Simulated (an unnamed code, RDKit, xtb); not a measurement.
# Isomers of C4H4F3P, a sample narrowed down

A sample of isomers of C4H4F3P is drawn. Aim: find which of them has the lowest free energy at 298.15 K, then its properties. The sample is small against all isomers, and the most stable one of this formula need not be in it.

The funnel: GFN2-xTB relaxations, single points with a density functional, relaxations at r2SCAN-D4/def2-SVP, harmonic vibrations (at GFN2-xTB), and a last energy at a higher level. All values are calculated.

## 1. Possible bonding patterns

Isomers were taken from a list of plausible structures; this is a sample, not all of them. That gives 5 candidates.

```csv
label,SMILES,spin
c103,FC(F)(F)CCC#P,singlet
c368,C[P@]1C=C1C(F)(F)F,singlet
c512,C=C/P=C\C(F)(F)F,singlet
c659,C/C=P\C(F)=C(F)F,singlet
c809,FC(F)=C(F)P1CC1,singlet
```

Candidates are built by distance geometry, with a force field where one applies, in up to four conformers (letters a to d).

## 2. First filter: tight binding

All 9 starts are relaxed the same way. One of them, c103a (taken from a list of plausible isomers, embedded by distance geometry and UFF), in full:

Contents of start.xyz:

```xyz
12
c103a
C     -0.206507     0.727918    -2.652111
C     -0.610197     0.754797    -1.147783
C     -0.071749    -0.558583    -0.468873
C     -0.463576    -0.460265     0.969652
F     -0.691783     1.962532    -3.232963
F     -0.764566    -0.353203    -3.354516
F      1.156620     0.745836    -2.804158
P     -0.836996    -0.375849     2.507006
H     -1.676967     0.817493    -1.101970
H     -0.155333     1.633274    -0.683429
H     -0.486031    -1.405988    -0.890291
H      1.023320    -0.549687    -0.503936
```

Started as:

```
$ xtb start.xyz --gfn 2 --opt
```

The program printed, cut to the lines that bear on the results:

```text
* xtb version 6.7.1
[...]
          :  # basis functions                  42          :
[...]
          :  # electrons                        46          :
[...]
          :  Hamiltonian                  GFN2-xTB          :
[...]
          :  net charge                          0          :
          :  unpaired electrons                  0          :
[...]
   *** convergence criteria satisfied after 11 iterations ***
[...]
   *** GEOMETRY OPTIMIZATION CONVERGED AFTER 7 ITERATIONS ***
[...]
   *** convergence criteria satisfied after 3 iterations ***
[...]
         ::                     SUMMARY                     ::
         :::::::::::::::::::::::::::::::::::::::::::::::::::::
         :: total energy             -27.272270762847 Eh    ::
         :: gradient norm              0.000900585387 Eh/a0 ::
         :: HOMO-LUMO gap              3.788756542521 eV    ::
         ::.................................................::
         :: SCC energy               -27.491410715606 Eh    ::
         :: -> isotropic ES            0.042661329171 Eh    ::
         :: -> anisotropic ES         -0.000650468152 Eh    ::
         :: -> anisotropic XC         -0.013315729099 Eh    ::
         :: -> dispersion             -0.007909056481 Eh    ::
         :: repulsion energy           0.219139952758 Eh    ::
         :: add. restraining           0.000000000000 Eh    ::
         :: total charge              -0.000000000000 e     ::
         :::::::::::::::::::::::::::::::::::::::::::::::::::::
[...]
        23        2.0000           -0.4019606             -10.9379 (HOMO)
        24                         -0.2627263              -7.1491 (LUMO)
[...]
     #   Z          covCN         q      C6AA      α(0)
     1   6          3.331     0.485    17.365     6.611
     2   6          3.810    -0.079    21.994     6.676
     3   6          3.815    -0.042    21.305     6.569
     4   6          1.916    -0.063    32.797     9.249
     5   9          0.791    -0.208    11.314     3.973
     6   9          0.791    -0.207    11.313     3.973
     7   9          0.791    -0.208    11.314     3.973
     8  15          0.939     0.025   185.773    25.331
     9   1          0.924     0.078     2.002     2.213
    10   1          0.924     0.078     2.002     2.212
    11   1          0.924     0.069     2.091     2.261
    12   1          0.924     0.070     2.089     2.260
[...]
     #   Z sym  total        # sym  WBO       # sym  WBO       # sym  WBO
 ---------------------------------------------------------------------------
     1   6      3.827 --     2      0.960     5      0.948     6      0.947
                             7      0.947
     2   6      3.980 --     3      0.977     9      0.969    10      0.969
                             1      0.960
     3   6      3.991 --     4      1.087     2      0.977    11      0.946
                            12      0.946
     4   6      3.960 --     8      2.848     3      1.087
     5   9      1.070 --     1      0.948
     6   9      1.071 --     1      0.947
     7   9      1.071 --     1      0.947
     8  15      2.971 --     4      2.848
     9   1      0.994 --     2      0.969
    10   1      0.994 --     2      0.969
[...]
molecular dipole:
                 x           y           z       tot (Debye)
 q only:       -0.196      -0.119       1.014
   full:       -0.118      -0.086       0.626       1.634
molecular quadrupole (traceless):
[...]
          | TOTAL ENERGY              -27.272270762847 Eh   |
          | GRADIENT NORM               0.000900585387 Eh/α |
          | HOMO-LUMO GAP               3.788756542521 eV   |
           -------------------------------------------------
[...]
```

Hardware: 4 threads of Arm Neoverse V1, shared host.

## 3. What the search left

9 of the 9 relaxations converged. 9 distinct structures remain:

```csv
label,start,SMILES after,spin,energy (kcal/mol)
c103a,drawn,FC(F)(F)CCC#P,singlet,0.0
c103b,drawn,FC(F)(F)CCC#P,singlet,0.3
c809a,drawn,FC(F)=C(F)P1CC1,singlet,12.5
c512b,drawn,C=C/P=C\C(F)(F)F,singlet,12.6
c512a,drawn,C=C/P=C\C(F)(F)F,singlet,13.8
c809b,drawn,FC(F)=C(F)P1CC1,singlet,14.4
c659b,drawn,C/C=P\C(F)=C(F)F,singlet,18.9
c659a,drawn,C/C=P\C(F)=C(F)F,singlet,19.8
c368a,drawn,C[P@]1C=C1C(F)(F)F,singlet,22.1
```

## 4. Second filter: single points

A choice of the minima (the low ones first, few conformers of a pattern, up to a cap) and the lowest that fell apart get a single point at r2SCAN-D4/def2-SVP on the tight-binding geometry, and one at HF/STO-3G for comparison. The lowest singlets are also tried as triplets at the same geometry (label ending in t). The first, c103a:

Contents of input.yaml:

```yaml
crystal:
  periodic: [false, false, false]
  atoms:
    - {symbol: C, position_ang: [-0.216170, 0.754082, -2.616130]}
    - {symbol: C, position_ang: [-0.600025, 0.767470, -1.151549]}
    - {symbol: C, position_ang: [-0.080151, -0.490151, -0.439512]}
    - {symbol: C, position_ang: [-0.436309, -0.472459, 0.960429]}
    - {symbol: F, position_ang: [-0.649498, 1.846838, -3.261878]}
    - {symbol: F, position_ang: [-0.725380, -0.302570, -3.269244]}
    - {symbol: F, position_ang: [1.113500, 0.705660, -2.796758]}
    - {symbol: P, position_ang: [-0.831231, -0.436872, 2.459639]}
    - {symbol: H, position_ang: [-1.688804, 0.822166, -1.091107]}
    - {symbol: H, position_ang: [-0.175920, 1.667344, -0.702026]}
    - {symbol: H, position_ang: [-0.503869, -1.381504, -0.916075]}
    - {symbol: H, position_ang: [1.010094, -0.541728, -0.539160]}
basis:
  gaussian: {orbitals: def2-SVP}
hamiltonian: {xc: r2scan, dispersion: d4}
scf: {lower_state_search: "off"}
```

Started as:

```
$ dft run input.yaml --threads 4 --pin off --max-ram 7830MiB --events-out events.jsonl --progress --plain --runs-dir runs
```

The program printed, cut to the lines that bear on the results:

```text
Warning: RAYON_NUM_THREADS=4 ignored (pool sized by the plan → 4); use --threads N
Functional definition: r2SCAN
  name "r2SCAN"
[...]
1515 factors; their error is unknown
[...]
mean field -21632.89697023 eV, -794.9943003518 hartree, gradient 5.0e-6 eV, S^2 0.000000; 0 other end points of the search recorded, 0 dependent functions left out
reference -21632.89697859 eV, -794.9943006588 hartree; 35, 35 occupied and 101, 101 virtual orbitals, 1515 factors
Total energy: -21632.97000886 eV, -794.9969844719 hartree
Checks for a lower state left out: stability, starts, cluster_reference, orbital_swaps, neighbouring_geometries, increment
```

Run time: 2 s. Hardware: 4 threads of Arm Neoverse V1, shared host; peak memory 0.18 GiB.

Relative energies in kcal/mol, each column from its lowest structure that stays in one piece:

```csv
label,SMILES,spin,GFN2-xTB,HF/STO-3G,r2SCAN-D4/def2-SVP
c103a,FC(F)(F)CCC#P,singlet,0.0,0.0,0.0
c103b,FC(F)(F)CCC#P,singlet,0.3,0.5,1.4
c512a,C=C/P=C\C(F)(F)F,singlet,13.8,18.5,13.1
c512b,C=C/P=C\C(F)(F)F,singlet,12.6,18.5,17.7
c368a,C[P@]1C=C1C(F)(F)F,singlet,22.1,16.8,23.7
c809a,FC(F)=C(F)P1CC1,singlet,12.5,1.3,28.9
c659a,C/C=P\C(F)=C(F)F,singlet,19.8,19.2,32.4
c809b,FC(F)=C(F)P1CC1,singlet,14.4,5.2,32.9
c659b,C/C=P\C(F)=C(F)F,singlet,18.9,19.8,34.2
c512at,C=C/P=C\C(F)(F)F,triplet,–,–,69.5
c103at,FC(F)(F)CCC#P,triplet,–,–,81.5
```

## 5. Third filter: density-functional geometries

3 candidates are relaxed at r2SCAN-D4/def2-SVP (chosen among the lowest in one piece, one conformer a pattern). The first, c103a:

Edit input.yaml of step 4 so:

```diff
@@ -16,4 +16,10 @@
 basis:
-  gaussian: {orbitals: def2-SVP}
-hamiltonian: {xc: r2scan, dispersion: d4}
-scf: {lower_state_search: "off"}
+  gaussian:
+    orbitals: def2-SVP
+hamiltonian:
+  xc: {name: r2SCAN}
+  dispersion: d4
+scf:
+  lower_state_search: "off"
+relax:
+  f_tol: 0.006
```

Started as:

```
$ dft run input.yaml --threads 4 --pin off --max-ram 7830MiB --events-out events.jsonl --progress --plain --runs-dir runs
```

The program printed, cut to the lines that bear on the results:

```text
Warning: RAYON_NUM_THREADS=4 ignored (pool sized by the plan → 4); use --threads N
[...]
[... 2 set-up lines as earlier in the session ...]
[...]
1515 factors; their error is unknown
[...]
mean field -21632.89696930 eV, -794.9943003176 hartree, gradient 4.8e-6 eV, S^2 0.000000; 0 other end points of the search recorded, 0 dependent functions left out
[...]
reference -21632.89697765 eV, -794.9943006246 hartree; 35, 35 occupied and 101, 101 virtual orbitals, 1515 factors
relax step   1: F+E_penalty+E_count = -21632.96999958 eV  Δ(F+E_penalty+E_count) = +0.000e0 eV  max|allowed force component| = 5.937e-1 eV/Å  Δτ_max = 0.0000 Å  (21 SCF iters, accepted)
[...]
relax step   4: F+E_penalty+E_count = -21632.99437120 eV  Δ(F+E_penalty+E_count) = -8.736e-5 eV  max|allowed force component| = 1.153e-2 eV/Å  Δτ_max = 0.0022 Å  (24 SCF iters, accepted)
[...]
Atom 3 at    -0.440682    -0.482503     0.979296 Å, force     0.000121     0.000146    -0.000123 eV/Å
Atom 4 at    -0.661631     1.850335    -3.258037 Å, force    -0.000051    -0.000238    -0.000574 eV/Å
Atom 5 at    -0.729290    -0.317437    -3.260451 Å, force     0.000456     0.000359     0.000704 eV/Å
Atom 6 at     1.121063     0.706469    -2.791833 Å, force    -0.000786     0.000124     0.000142 eV/Å
Atom 7 at    -0.830871    -0.461862     2.483313 Å, force    -0.000300    -0.000258     0.000294 eV/Å
Atom 8 at    -1.689477     0.842073    -1.106159 Å, force    -0.000931    -0.000167     0.000429 eV/Å
Atom 9 at    -0.172071     1.683567    -0.721865 Å, force     0.000886     0.000557     0.000486 eV/Å
Atom 10 at    -0.498419    -1.382080    -0.920481 Å, force    -0.000153     0.000210     0.000155 eV/Å
Atom 11 at     1.012118    -0.545113    -0.539482 Å, force    -0.000239     0.000252     0.000142 eV/Å
Dipole moment:    -0.028914     0.005054     0.101950 e Å
Checks for a lower state left out: stability, starts, cluster_reference, orbital_swaps, neighbouring_geometries, increment
```

It took 11 s on 4 threads of Arm Neoverse V1, shared host; peak memory 0.19 GiB.

Energy change by step (eV): 0.0000, -0.0227, -0.0243, -0.0244, -0.0244.

After the run. Bond lengths: C1–C2 1.507 Å, C2–C3 1.535 Å, C3–C4 1.456 Å, C1–F5 1.342 Å, C1–F6 1.347 Å, C1–F7 1.347 Å, C4–P8 1.554 Å, C2–H9 1.101 Å, C2–H10 1.101 Å, C3–H11 1.106 Å, C3–H12 1.106 Å. Some angles: C1–C2–C3 111.9°, C2–C1–F5 111.3°, C2–C1–F6 111.6°, C2–C1–F7 111.6°, F5–C1–F6 107.5°, F5–C1–F7 107.5°, F6–C1–F7 107.0°, C2–C3–C4 112.7°, C3–C4–P8 179.0°, C1–C2–H9 107.8°.

## 6. Ranking at r2SCAN-D4/def2-SVP

```csv
label,spin,r2SCAN-D4/def2-SVP (kcal/mol),"r2SCAN-D4/def2-SVP, relaxed (kcal/mol)",time
c103a,singlet,0.0,0.0,11 s
c512a,singlet,13.1,12.7,15 s
c368a,singlet,23.7,22.8,68 s
```

c103a: Bond lengths: C1–C2 1.507 Å, C2–C3 1.535 Å, C3–C4 1.456 Å, C1–F5 1.342 Å, C1–F6 1.347 Å, C1–F7 1.347 Å, C4–P8 1.554 Å, C2–H9 1.101 Å, C2–H10 1.101 Å, C3–H11 1.106 Å, C3–H12 1.106 Å. Some angles: C1–C2–C3 111.9°, C2–C1–F5 111.3°, C2–C1–F6 111.6°, C2–C1–F7 111.6°, F5–C1–F6 107.5°, F5–C1–F7 107.5°, F6–C1–F7 107.0°, C2–C3–C4 112.7°, C3–C4–P8 179.0°, C1–C2–H9 107.8°.

c512a: Bond lengths: C1–C2 1.347 Å, C3–C4 1.491 Å, C4–F5 1.348 Å, C4–F6 1.348 Å, C4–F7 1.345 Å, C2–P8 1.807 Å, C3–P8 1.678 Å, C1–H9 1.095 Å, C1–H10 1.097 Å, C2–H11 1.094 Å, C3–H12 1.098 Å. Some angles: C1–C2–P8 117.3°, C3–C4–F5 110.6°, C3–C4–F6 110.6°, C3–C4–F7 114.7°, F5–C4–F6 106.7°, F5–C4–F7 106.9°, F6–C4–F7 106.9°, C4–C3–P8 135.8°, C2–P8–C3 108.4°, C1–C2–H11 120.2°.

c368a: Bond lengths: C2–C3 1.308 Å, C3–C4 1.482 Å, C4–F5 1.340 Å, C4–F6 1.345 Å, C4–F7 1.342 Å, C1–P8 1.866 Å, C2–P8 1.849 Å, C3–P8 1.836 Å, C1–H9 1.102 Å, C1–H10 1.101 Å, C1–H11 1.103 Å, C2–H12 1.091 Å. Some angles: C2–C3–C4 143.2°, C2–C3–P8 69.7°, C4–C3–P8 147.0°, C3–C2–P8 68.7°, C3–C4–F5 111.5°, C3–C4–F6 110.4°, C3–C4–F7 111.7°, F5–C4–F6 107.6°, F5–C4–F7 107.8°, F6–C4–F7 107.7°.

[end of part 1 of 2]
